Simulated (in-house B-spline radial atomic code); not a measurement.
# Ds¹⁰³⁺: symmetry-violating constants of one valence electron

How strongly does Ds¹⁰³⁺ (core [He] 2s2 2p1/2^2) respond to a weak charge, an electron EDM and a larger nucleus? Each constant is a sum over states, at Dirac-Hartree-Fock, with RPA, and on Brueckner orbitals.

The numbers are computed with an in-house B-spline radial atomic code, version 1 (Dirac-Hartree-Fock, RPA and Brueckner orbitals, sums over states, B-spline basis), except any that are marked as measured or tabulated.

### Step 1. The system

| Property | Result |
| --- | --- |
| element | darmstadtium (Z = 110) |
| charge | +103 |
| closed core | [He] 2s2 2p1/2^2 |
| nucleus | mass number 282, rms radius 6.052 fm |
| note | closed in jj coupling only |

### Step 2. The run and its levels

The run's settings:

```ini
basis_form = 2
Z = 110
core_configuration = [He] 2s2 2p-2
rms_radius = 6.0522139476378785
mass_number = 282
speed_of_light = 137.035999084
box_radius = 0.673
lmax = 6
intervals = 51
virtual_cutoff = 24200.0
```

On the command line:

```sh
$ python run_mb.py task.json out
```

task.json holds these settings.

Results of the run (chosen fields of its result record, rounded):

```text
status: converged
levels_used [hartree]:
  3s1/2: [-758.3886, -758.4138]
  4s1/2: [-406.1173, -406.1256]
  5s1/2: [-251.4595, -251.4633]
  3p1/2: [-751.4852, -751.5191]
  4p1/2: [-403.333, -403.3447]
  5p1/2: [-250.1044, -250.1099]
  2p3/2: [-1437.449, -1437.547]
  3p3/2: [-640.7769, -640.8053]
  4p3/2: [-358.0385, -358.0493]
  3d3/2: [-635.4857, -635.5189]
  4d3/2: [-355.982, -355.9926]
  5d3/2: [-226.3538, -226.3587]
  3d5/2: [-612.6828, -612.7169]
  4d5/2: [-346.2331, -346.2451]
  5d5/2: [-221.2981, -221.3039]
lowest_core_excitation [hartree]: 379.007
```

It took 5.6 s on 1 thread of Arm Neoverse N1, shared host; peak memory 0.16 GiB.

Valence levels (eV):

```tsv
state	DHF	Brueckner	shift
3s1/2	-20636.8	-20637.5	-0.685
4s1/2	-11051.0	-11051.2	-0.226
5s1/2	-6842.56	-6842.67	-0.104
3p1/2	-20449.0	-20449.9	-0.922
4p1/2	-10975.2	-10975.6	-0.318
5p1/2	-6805.69	-6805.84	-0.149
2p3/2	-39115.0	-39117.6	-2.67
3p3/2	-17436.4	-17437.2	-0.772
4p3/2	-9742.72	-9743.02	-0.295
```

### Step 3. Weak-charge mixing

The record's fields for this part:

```text
pnc:
  - ["4s1/2", "3s1/2", 0.27237, 0.27471, 0.27506]
  - ["3d3/2", "3s1/2", 1.2895, 1.3049, 1.3067]
  - ["4p1/2", "3p1/2", 0.2581, 0.26145, 0.26183]
  - ["2p3/2", "3p1/2", 0.2973, 0.29919, 0.2996]
  - ["5s1/2", "3s1/2", 0.11776, 0.11832, 0.11847]
```

Size of E1 per unit weak charge (10⁻¹¹ e bohr):

```tsv
pair of states	DHF	RPA	Brueckner + RPA
4s1/2 – 3s1/2	0.2724	0.2747	0.2751
3d3/2 – 3s1/2	1.290	1.305	1.307
4p1/2 – 3p1/2	0.2581	0.2615	0.2618
2p3/2 – 3p1/2	0.2973	0.2992	0.2996
5s1/2 – 3s1/2	0.1178	0.1183	0.1185
```

### Step 4. Electron EDM and scalar-pseudoscalar coupling

In the record:

```text
edm:
  - ["3s1/2", 2026.4, 2047.8, 2050.7, -17.452, -17.637, -17.661]
  - ["4s1/2", 4020.6, 4074.0, 4079.4, -34.858, -35.32, -35.367]
  - ["3p1/2", -2048.2, -2069.8, -2072.7, 17.641, 17.828, 17.853]
  - ["4p1/2", -4050.7, -4104.5, -4110.0, 35.121, 35.586, 35.633]
```

Enhancement factor of the electron EDM:

```tsv
state	DHF	RPA	Brueckner + RPA
3s1/2	2026	2048	2051
4s1/2	4021	4074	4079
3p1/2	-2048	-2070	-2073
4p1/2	-4051	-4104	-4110
```

### Step 5. Field shifts

From the result record:

```text
field_shift [state, GHz/fm^2 (three levels)]:
  - ["3s1/2", 319350.0, 315500.0, 315540.0]
  - ["4s1/2", 128950.0, 127320.0, 127340.0]
  - ["3p1/2", 73789.0, 64088.0, 64104.0]
  - ["4p1/2", 31126.0, 27366.0, 27371.0]
  - ["2p3/2", 1.9078, -18637.0, -18639.0]
  - ["3p3/2", 0.77016, -4582.3, -4582.9]
  - ["3d3/2", 0.014229, -3126.0, -3126.6]
  - ["4d3/2", 0.0088763, -1257.8, -1257.8]
  - ["3d5/2", 8.6171e-07, -2229.3, -2229.8]
  - ["4d5/2", 5.1183e-07, -924.64, -924.75]
```

Field-shift constants (GHz/fm²):

```tsv
state	DHF	RPA	Brueckner + RPA
3s1/2	319350	315500	315540
4s1/2	128950	127320	127340
3p1/2	73789	64088	64104
4p1/2	31126	27366	27371
2p3/2	1.908	-18637	-18639
3p3/2	0.7702	-4582	-4583
3d3/2	0.01423	-3126	-3127
4d3/2	0.008876	-1258	-1258
```

### Step 6. What came out

| quantity | value |
| --- | --- |
| E1 (4s1/2 – 3s1/2) per unit weak charge | 0.2751 × 10⁻¹¹ e bohr |
| EDM enhancement, 3s1/2 | 2051 |
| atomic EDM per C_SP and nucleon, 3s1/2 | -17.66 × 10⁻²⁰ e cm |
| field shift, 3s1/2 | 315540 GHz/fm² |

The 4s1/2 – 3s1/2 amplitude changes by +0.86 % from DHF to RPA and by +0.13 % more on Brueckner orbitals. The EDM enhancement of 3s1/2 is 2051, so in that state the EDM exceeds the electron's own. It is not the lowest valence state computed (2p3/2). These effects come from s and p1/2 electrons at the nucleus and grow steeply with Z. 2p3/2 has no density at the nucleus, so its DHF field shift is near zero; the RPA value, -18637 GHz/fm², comes from the core's response and has the opposite sign to that of the s states. Breit, QED, the neutron skin and higher orders are left out.
